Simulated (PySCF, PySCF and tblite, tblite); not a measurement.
**C6H8Se: a path driven as a shift of bonds, and NMR exchange**

Aim: the barrier and rate of a shift of bonds in C6H8Se (`C[Se]C1C=CC=C1`), and what it does to NMR lines.

Computed with tblite 0.8.0 (tight binding) and PySCF 2.14.0 (DFT, with response routines of our own); each step states its level. Atoms count from 0 throughout.

### Step 1. The molecule as given

15 atoms, charge 0, multiplicity 1; geometry from: force field or distance geometry start.

Bonds of the start (Å): C0–H7 1.10, C0–H8 1.11, C0–H9 1.12, C0–Se1 1.95, C2–C3 1.51, C2–C6 1.49, C2–H10 1.11, C3–C4 1.31, C3–H11 1.07, C4–C5 1.45, C4–H12 1.08, C5–C6 1.32, C5–H13 1.08, C6–H14 1.08, Se1–C2 1.95.

### Step 2. GFN2-xTB relaxation, start minimum

The job: settings as JSON, then the geometry in Å.

```
{"job": {"xc": "GFN2-xTB", "basis": "xTB", "kind": "relax"}, "charge": 0, "multiplicity": 1}
C      2.016200     0.298200    -0.641100
Se     1.790000     0.231300     1.290100
C     -0.137300    -0.053100     1.288300
C     -0.865900     1.041000     0.539900
C     -1.553400     0.521700    -0.453000
C     -1.352500    -0.914300    -0.495700
C     -0.538300    -1.253000     0.492800
H      1.683700    -0.647800    -1.095800
H      3.084400     0.456000    -0.876900
H      1.417400     1.143000    -1.054900
H     -0.533200    -0.129500     2.322200
H     -0.847100     2.081800     0.804500
H     -2.167600     1.094800    -1.138000
H     -1.774600    -1.600900    -1.211900
H     -0.226200    -2.261300     0.705900
```

Run with:

```bash
$ OMP_NUM_THREADS=1 python ens_run.py task.json out
```

This one command runs the whole study; its stages follow in the order run.

The program printed:

```text
step      E/eV     max force
  0    -545.31538    1.563
  1    -545.36967    1.189
  2    -545.39942    0.415
  3    -545.41166    0.305
  4    -545.42391    0.424
  5    -545.43565    0.258
  6    -545.44176    0.202
  7    -545.44533    0.167
  8    -545.44714    0.111
  9    -545.44808    0.067
 10    -545.44871    0.068
 11    -545.44914    0.053
 12    -545.44957    0.060
 13    -545.45002    0.052
 14    -545.45053    0.065
 15    -545.45104    0.072
 16    -545.45148    0.054
 17    -545.45186    0.062
 18    -545.45228    0.062
 19    -545.45271    0.053
 20    -545.45304    0.048
 21    -545.45324    0.032
 22    -545.45337    0.030
 23    -545.45347    0.029
 24    -545.45355    0.023
 25    -545.45359    0.014
 26    -545.45361    0.016
 27    -545.45363    0.012
 28    -545.45365    0.011
 29    -545.45366    0.009
 30    -545.45366    0.007
 31    -545.45367    0.007
 32    -545.45367    0.008
 33    -545.45368    0.009
 34    -545.45368    0.005
 35    -545.45369    0.004
 36    -545.45369    0.004
 37    -545.45369    0.005
 38    -545.45369    0.006
 39    -545.45370    0.007
 40    -545.45371    0.008
 41    -545.45372    0.008
 42    -545.45372    0.008
 43    -545.45373    0.009
 44    -545.45374    0.010
 45    -545.45375    0.008
 46    -545.45376    0.007
 47    -545.45377    0.007
 48    -545.45378    0.008
 49    -545.45378    0.007
 50    -545.45379    0.005
 51    -545.45379    0.004
 52    -545.45379    0.003
```

Gain 0.138 eV; displacement 0.06 Å root mean square.

### Step 3. Relaxed scan, to the middle

The job: settings as JSON, then the geometry in Å.

```
{"job": {"xc": "GFN2-xTB", "basis": "xTB", "coordinate": [["d", [10, 2], 1], ["d", [10, 6], -1]], "kind": "drive"}, "charge": 0, "multiplicity": 1}
C      2.021087     0.304167    -0.677341
Se     1.777004     0.225960     1.254809
C     -0.207455    -0.057606     1.290763
C     -0.907583     1.038595     0.575123
C     -1.550614     0.524175    -0.482732
C     -1.345348    -0.910785    -0.516227
C     -0.577471    -1.272261     0.521516
H      1.698077    -0.635010    -1.118622
H      3.080669     0.461596    -0.859554
H      1.442627     1.131927    -1.078937
H     -0.421380    -0.112714     2.360119
H     -0.860698     2.065701     0.886661
H     -2.142805     1.061484    -1.201994
H     -1.767407    -1.558944    -1.263542
H     -0.243117    -2.258296     0.786506
```

The program printed:

```text
point  coordinate     E/eV
  0     -0.966     -545.41035
  1     -0.836     -545.28775
  2     -0.700     -545.09665
  3     -0.553     -544.85076
  4     -0.388     -544.57376
  5     -0.196     -544.33956
  6      0.008     -544.27738
```

The highest point is number 6, 26.1 kcal/mol above the first.

### Step 4. Relaxed scan, from the middle, back

The job: settings as JSON, then the geometry in Å.

```
{"job": {"xc": "GFN2-xTB", "basis": "xTB", "coordinate": [["d", [10, 2], 1], ["d", [10, 6], -1]], "kind": "drive"}, "charge": 0, "multiplicity": 1}
C      2.595472     0.385680    -0.498347
Se     1.779357     0.370620     1.281588
C     -0.032691     0.116587     0.707567
C     -0.950205     1.088137     0.287894
C     -2.053972     0.446277    -0.248864
C     -1.878421    -0.931217    -0.204597
C     -0.652618    -1.217922     0.395367
H      2.385777    -0.558723    -0.993145
H      3.665884     0.516557    -0.366176
H      2.181859     1.213994    -1.067162
H     -0.599210    -0.674984     1.558090
H     -0.806395     2.148373     0.378147
H     -2.924080     0.943591    -0.636403
H     -2.573767    -1.664199    -0.568697
H     -0.138160    -2.162083     0.418528
```

The program printed:

```text
point  coordinate     E/eV
  0     -0.157     -544.30938
  1     -0.335     -544.49671
  2     -0.486     -544.73232
  3     -0.624     -544.97288
  4     -0.749     -545.17080
  5     -0.868     -545.32366
  6     -0.980     -545.41911
  7     -1.087     -545.45309
```

### Step 5. Relaxed scan, from the middle, on

job is that of step 4.

The program printed:

```text
point  coordinate     E/eV
  0      0.193     -544.38438
  1      0.358     -544.60938
  2      0.501     -544.85401
  3      0.629     -545.07337
  4      0.750     -545.25540
  5      0.863     -545.38243
  6      0.974     -545.45863
  7      1.079     -545.47394
```

### Step 6. Nudged elastic band, leg 1

The job: settings as JSON, then the geometry in Å.

```
{"job": {"xc": "GFN2-xTB", "basis": "xTB", "kind": "neb"}, "charge": 0, "multiplicity": 1}
C      2.023412     0.307437    -0.674638
Se     1.773564     0.216375     1.256186
C     -0.211998    -0.060563     1.284138
C     -0.906216     1.038536     0.567103
C     -1.547562     0.526967    -0.493226
C     -1.346090    -0.908544    -0.527694
C     -0.582291    -1.273297     0.511929
H      1.689091    -0.623873    -1.124171
H      3.085487     0.451979    -0.853158
H      1.457000     1.146055    -1.071013
H     -0.430091    -0.116438     2.352671
H     -0.857708     2.065173     0.880043
H     -2.136223     1.066591    -1.213663
H     -1.767406    -1.554975    -1.276942
H     -0.250618    -2.260442     0.776294
```

The program printed:

```text
image   E - E0 / eV
  0       0.0000
  1       7.9618
  2       0.1111
  3       0.0105
  4      -0.0487
  5      -0.0914
  6      -0.1051
```

The run did not converge, so its numbers are no properties of the molecule.

### Step 7. Saddle search, leg 1

The job: settings as JSON, then the geometry in Å.

```
{"job": {"xc": "GFN2-xTB", "basis": "xTB", "kind": "saddle"}, "charge": 0, "multiplicity": 1}
C      2.595550     0.384301    -0.527933
Se     1.779435     0.369241     1.252002
C     -0.032613     0.115207     0.677981
C     -0.950127     1.086757     0.258308
C     -2.053894     0.444898    -0.278450
C     -1.878343    -0.932597    -0.234183
C     -0.652540    -1.219301     0.365781
H      2.385855    -0.560102    -1.022731
H      3.665962     0.515178    -0.395762
H      2.181937     1.212615    -1.096748
H     -0.599132    -0.676363     1.528504
H     -0.806317     2.146994     0.348561
H     -2.924003     0.942211    -0.665989
H     -2.573689    -1.665578    -0.598283
H     -0.138082    -2.163462     0.388942
```

The program printed:

```text
step      E/eV     max force
  0    -544.27738   0.1996
  1    -544.27514   0.0547
  2    -544.27539   0.0041
  3    -544.27543   0.0197
  4    -544.27547   0.0033
lowest wavenumbers (cm-1): -1131.3 41.0 108.2 116.7 210.0 256.6
```

Point group C1; 1 imaginary mode, 1131i cm⁻¹, carried by H10, C2, C6. Steps downhill from it reached both ends.

### Step 8. DFT refinement, start: B3LYP-D3(BJ)/def2-SVP

The job: settings as JSON, then the geometry in Å.

```
{"job": {"xc": "B3LYP", "basis": "def2-SVP", "kind": "refine"}, "charge": 0, "multiplicity": 1}
C      2.021087     0.304167    -0.677341
Se     1.777004     0.225960     1.254809
C     -0.207455    -0.057606     1.290763
C     -0.907583     1.038595     0.575123
C     -1.550614     0.524175    -0.482732
C     -1.345348    -0.910785    -0.516227
C     -0.577471    -1.272261     0.521516
H      1.698077    -0.635010    -1.118622
H      3.080669     0.461596    -0.859554
H      1.442627     1.131927    -1.078937
H     -0.421380    -0.112714     2.360119
H     -0.860698     2.065701     0.886661
H     -2.142805     1.061484    -1.201994
H     -1.767407    -1.558944    -1.263542
H     -0.243117    -2.258296     0.786506
```

The program printed:

```text
step      E/eV     max force
  0    -71690.08306   0.5957
  1    -71690.14650   0.1628
  2    -71690.14749   0.0462
  3    -71690.14781   0.0386
  4    -71690.14781   0.0387
  5    -71690.14791   0.0099
```

It took 1.7 min on 1 thread of Arm Neoverse V1, shared host; peak memory 0.64 GiB.

Gain 0.065 eV; displacement 0.05 Å root mean square.

DFT refinement, saddle of leg 1: B3LYP-D3(BJ)/def2-SVP:

The job: settings as JSON, then the geometry in Å.

```
{"job": {"xc": "B3LYP", "basis": "def2-SVP", "kind": "refine"}, "charge": 0, "multiplicity": 1}
C      2.584749     0.332139    -0.528205
Se     1.770650     0.450849     1.248925
C     -0.042404     0.155056     0.701104
C     -0.993034     1.111446     0.304777
C     -2.068241     0.453212    -0.261245
C     -1.842863    -0.921391    -0.267465
C     -0.613442    -1.185016     0.325355
H      2.391507    -0.652748    -0.944601
H      3.653111     0.489046    -0.408296
H      2.156941     1.105038    -1.160719
H     -0.573434    -0.662289     1.519959
H     -0.885096     2.171684     0.436387
H     -2.952180     0.932942    -0.640833
H     -2.511764    -1.664319    -0.661099
H     -0.074502    -2.115647     0.335956
```

The program printed:

```text
step      E/eV     max force
  0    -71688.85867   0.8662
  1    -71688.93114   0.1741
  2    -71688.93266   0.0727
  3    -71688.93296   0.0540
  4    -71688.93304   0.0309
  5    -71688.93307   0.0191
  6    -71688.93309   0.0081
```

Run time: 1.9 min. Hardware: 1 thread of Arm Neoverse V1, shared host; peak memory 0.64 GiB.

Gain 0.074 eV; displacement 0.06 Å root mean square.

**DFT refinement, end: B3LYP-D3(BJ)/def2-SVP**

The job: settings as JSON, then the geometry in Å.

```
{"job": {"xc": "B3LYP", "basis": "def2-SVP", "kind": "refine"}, "charge": 0, "multiplicity": 1}
C      2.707040    -0.101943    -0.106819
Se     1.616475     1.463126     0.323433
C     -0.104538     0.691538     0.198295
C     -1.273688     1.336626     0.393132
C     -2.356695     0.403852     0.210176
C     -1.863930    -0.805691    -0.094118
C     -0.373019    -0.745617    -0.131953
H      2.536510    -0.884040     0.628957
H      3.743676     0.221748    -0.067079
H      2.469081    -0.453350    -1.107794
H      0.076406    -1.422248     0.598497
H     -1.394889     2.375260     0.643624
H     -3.394138     0.669300     0.309476
H     -2.413237    -1.708103    -0.289196
H      0.017296    -1.019480    -1.114772
```

The program printed:

```text
step      E/eV     max force
  0    -71690.08794   0.7890
  1    -71690.14705   0.1525
  2    -71690.14762   0.0177
  3    -71690.14766   0.0208
  4    -71690.14725   0.1550
  5    -71690.14781   0.0081
```

It took 99 s on 1 thread of Arm Neoverse V1, shared host; peak memory 0.64 GiB.

Relaxing gained 0.060 eV and moved the atoms by 0.05 Å on average (rms).

### Step 9. Shieldings, start: CAM-B3LYP/pcSseg-1 in cyclohexane

The job: settings as JSON, then the geometry in Å.

```
{"job": {"kind": "nmr", "xc": "CAM-B3LYP", "basis": "pcSseg-1", "solvent": "cyclohexane", "pop": false}, "charge": 0, "multiplicity": 1}
C      2.052018     0.313259    -0.659214
Se     1.796995     0.225812     1.280388
C     -0.182981    -0.054692     1.267658
C     -0.911872     1.050720     0.562537
C     -1.597783     0.526222    -0.478610
C     -1.390815    -0.931880    -0.510077
C     -0.579961    -1.288360     0.512184
H      1.724839    -0.623341    -1.128240
H      3.128545     0.456510    -0.824818
H      1.494454     1.159699    -1.079474
H     -0.414877    -0.110805     2.345004
H     -0.849457     2.097007     0.860168
H     -2.213664     1.079792    -1.189440
H     -1.832677    -1.604378    -1.247311
H     -0.227178    -2.287577     0.765793
```

The program printed:

```text
coarse grid: 58192 points
cycle   1  E = -2634.6360863963  dE = -8.908e-03  |g| = 7.201e-01  |ddm| = 3.612e+00
cycle   2  E = -2634.6559071687  dE = -1.982e-02  |g| = 4.137e-01  |ddm| = 5.313e-01
cycle   3  E = -2634.6698241569  dE = -1.392e-02  |g| = 9.231e-02  |ddm| = 2.688e-01
cycle   4  E = -2634.6710934322  dE = -1.269e-03  |g| = 2.270e-02  |ddm| = 1.009e-01
cycle   5  E = -2634.6712218219  dE = -1.284e-04  |g| = 7.993e-03  |ddm| = 2.731e-02
cycle   6  E = -2634.6712374566  dE = -1.563e-05  |g| = 2.141e-03  |ddm| = 8.528e-03
cycle   7  E = -2634.6712387694  dE = -1.313e-06  |g| = 6.869e-04  |ddm| = 2.991e-03
final grid: 123304 points
cycle   8  E = -2634.6712316610  dE = -3.972e-08  |g| = 7.692e-04  |ddm| = 1.555e-03
cycle   9  E = -2634.6712316041  dE =  5.686e-08  |g| = 9.192e-04  |ddm| = 1.266e-03
cycle  10  E = -2634.6712318085  dE = -2.044e-07  |g| = 8.028e-05  |ddm| = 7.032e-04
cycle  11  E = -2634.6712318102  dE = -1.672e-09  |g| = 1.640e-05  |ddm| = 6.838e-05
cycle  12  E = -2634.6712318104  dE = -2.342e-10  |g| = 9.810e-06  |ddm| = 4.452e-05
converged SCF energy = -2634.6712318104

GIAO shielding tensors (ppm)
atom      isotropic    diamagn.    paramagn.     s11        s22        s33       span
  0 C      174.979     246.069     -71.089    160.028    173.365    191.545     31.516
  1 Se    1610.686    2997.306   -1386.620   1115.515   1423.734   2292.809   1177.294
  2 C      126.830     247.882    -121.052    111.725    132.273    136.490     24.765
  3 C       31.117     253.625    -222.508    -76.294     29.572    140.072    216.367
  4 C       40.522     252.746    -212.224    -71.540     50.206    142.900    214.440
  5 C       40.494     252.749    -212.255    -71.612     50.206    142.887    214.499
  6 C       31.200     253.608    -222.408    -76.023     29.604    140.020    216.044
  7 H       29.829      29.623       0.205     23.877     28.670     36.939     13.063
  8 H       30.312      27.589       2.723     24.209     26.556     40.170     15.961
  9 H       29.805      29.601       0.205     23.892     28.507     37.017     13.125
 10 H       27.461      29.442      -1.981     22.808     24.137     35.437     12.629
 11 H       24.742      31.181      -6.439     22.392     24.190     27.644      5.252
 12 H       24.721      30.316      -5.595     22.784     23.495     27.883      5.099
 13 H       24.716      30.309      -5.593     22.775     23.494     27.878      5.103
 14 H       24.746      31.166      -6.420     22.402     24.196     27.640      5.239
```

Run time: 34 s. Hardware: 1 thread of Arm Neoverse V1, shared host; peak memory 1.1 GiB.

In short: HOMO -7.30 eV, LUMO -0.06 eV; dipole 1.20 D.

### Step 10. Shieldings, saddle of leg 1: CAM-B3LYP/pcSseg-1 in cyclohexane

The job: settings as JSON, then the geometry in Å.

```
{"job": {"kind": "nmr", "xc": "CAM-B3LYP", "basis": "pcSseg-1", "solvent": "cyclohexane", "pop": false}, "charge": 0, "multiplicity": 1}
C      2.599705     0.298027    -0.524946
Se     1.761106     0.509849     1.243391
C     -0.038632     0.184070     0.685342
C     -1.024720     1.136985     0.323391
C     -2.100332     0.461076    -0.264570
C     -1.841556    -0.921892    -0.298257
C     -0.577579    -1.153282     0.276941
H      2.414213    -0.711286    -0.914164
H      3.679400     0.447621    -0.383843
H      2.206224     1.053736    -1.216877
H     -0.591133    -0.670983     1.502937
H     -0.945230     2.205916     0.513827
H     -3.028911     0.930027    -0.594564
H     -2.515099    -1.695536    -0.665487
H      0.002544    -2.074329     0.316879
```

The program printed:

```text
coarse grid: 58192 points
cycle   1  E = -2634.5791170635  dE =  1.976e-01  |g| = 7.497e-01  |ddm| = 3.726e+00
cycle   2  E = -2634.5914545306  dE = -1.234e-02  |g| = 5.022e-01  |ddm| = 7.537e-01
cycle   3  E = -2634.6222011325  dE = -3.075e-02  |g| = 1.341e-01  |ddm| = 4.571e-01
cycle   4  E = -2634.6262031339  dE = -4.002e-03  |g| = 3.975e-02  |ddm| = 1.455e-01
cycle   5  E = -2634.6265375722  dE = -3.344e-04  |g| = 8.312e-03  |ddm| = 4.145e-02
cycle   6  E = -2634.6265533858  dE = -1.581e-05  |g| = 2.439e-03  |ddm| = 1.259e-02
cycle   7  E = -2634.6265549272  dE = -1.541e-06  |g| = 8.237e-04  |ddm| = 3.405e-03
final grid: 123304 points
cycle   8  E = -2634.6265596934  dE =  5.189e-09  |g| = 9.693e-04  |ddm| = 2.261e-03
cycle   9  E = -2634.6265595766  dE =  1.168e-07  |g| = 1.198e-03  |ddm| = 1.922e-03
cycle  10  E = -2634.6265599257  dE = -3.492e-07  |g| = 5.584e-05  |ddm| = 1.051e-03
cycle  11  E = -2634.6265599265  dE = -7.449e-10  |g| = 1.649e-05  |ddm| = 6.439e-05
converged SCF energy = -2634.6265599265

GIAO shielding tensors (ppm)
atom      isotropic    diamagn.    paramagn.     s11        s22        s33       span
  0 C      163.565     245.719     -82.154    140.564    163.854    186.276     45.711
  1 Se    1619.034    2995.672   -1376.638   1303.946   1389.606   2163.549    859.603
  2 C       81.459     257.318    -175.859     16.950     92.496    134.932    117.982
  3 C       47.148     249.326    -202.178    -39.285     37.165    143.562    182.847
  4 C       37.620     254.470    -216.850    -60.421     17.877    155.405    215.827
  5 C       53.624     253.067    -199.443    -31.740     32.640    159.971    191.711
  6 C       80.430     252.220    -171.791      5.032     95.658    140.599    135.567
  7 H       29.255      29.624      -0.369     22.963     28.277     36.525     13.562
  8 H       29.895      27.334       2.561     24.555     25.714     39.416     14.861
  9 H       29.374      29.284       0.091     23.613     27.675     36.834     13.221
 10 H       26.575      25.012       1.563     14.920     24.516     40.290     25.370
 11 H       24.389      31.395      -7.006     20.714     24.098     28.354      7.639
 12 H       23.905      29.834      -5.929     21.481     24.663     25.570      4.089
 13 H       24.468      30.275      -5.807     21.472     24.825     27.106      5.634
 14 H       25.419      31.257      -5.839     21.600     26.821     27.834      6.234
```

Run time: 40 s. Hardware: 1 thread of Arm Neoverse V1, shared host; peak memory 1.1 GiB.

Key values: HOMO -7.52 eV, LUMO 1.22 eV; dipole 1.19 D.

Orbitals, density, ELF and potential are computed afterwards from the orbital file.

Frontier orbitals at CAM-B3LYP/pcSseg-1, with the share of their density that lies nearest to each atom:

| orbital | energy (eV) | lies on |
| --- | --- | --- |
| HOMO | -7.52 | Se1 41 %; C3, C5 about 14 % each; C2, C6 about 8 % each |
| LUMO | 1.22 | Se1 17 %; 5 C atoms about 11 % each; H10 7 % |

ELF in a plane through or near 5 of the atoms.

Ten even steps from ' ' (0.00) to '@' (1.00):
```
                                                        
                                                        
                                                        
                          ..%%@@%%::                    
                          ==@@@@@@++                    
                ..----..  ==@@@@@@++                    
                ::==++--  ..##@@%%==......              
          ..  ..::++**==..--**--::%%**==--..            
      ..**##==::++**++==++**%%##++%%##++==..            
      ++@@@@%%++%%%%====##::..++..--****==..            
      ==@@@@%%++**##++--****##**..--****==..            
        --==::..::::::....++**..####****==..            
                          ++++==**##++++--..            
                        ++@@@@@@++--::::::              
                        %%@@@@@@--                      
                        **@@@@@@..                      
                          ==++--                        
                                                        
                                                        
                                                        
```
The map spans 12.6 Å across and 9.8 Å up, centred on the molecule. Atoms in the plane (x, y in Å): C2 (0.1, 0.2), C3 (0.9, 1.2), C6 (0.7, -1.1), H11 (0.8, 2.3), H14 (0.2, -2.1).

On the surface of density 0.002 e/bohr³ the electrostatic potential runs from -0.90 V near Se1 to 1.03 V near H14.

[end of part 1 of 2]
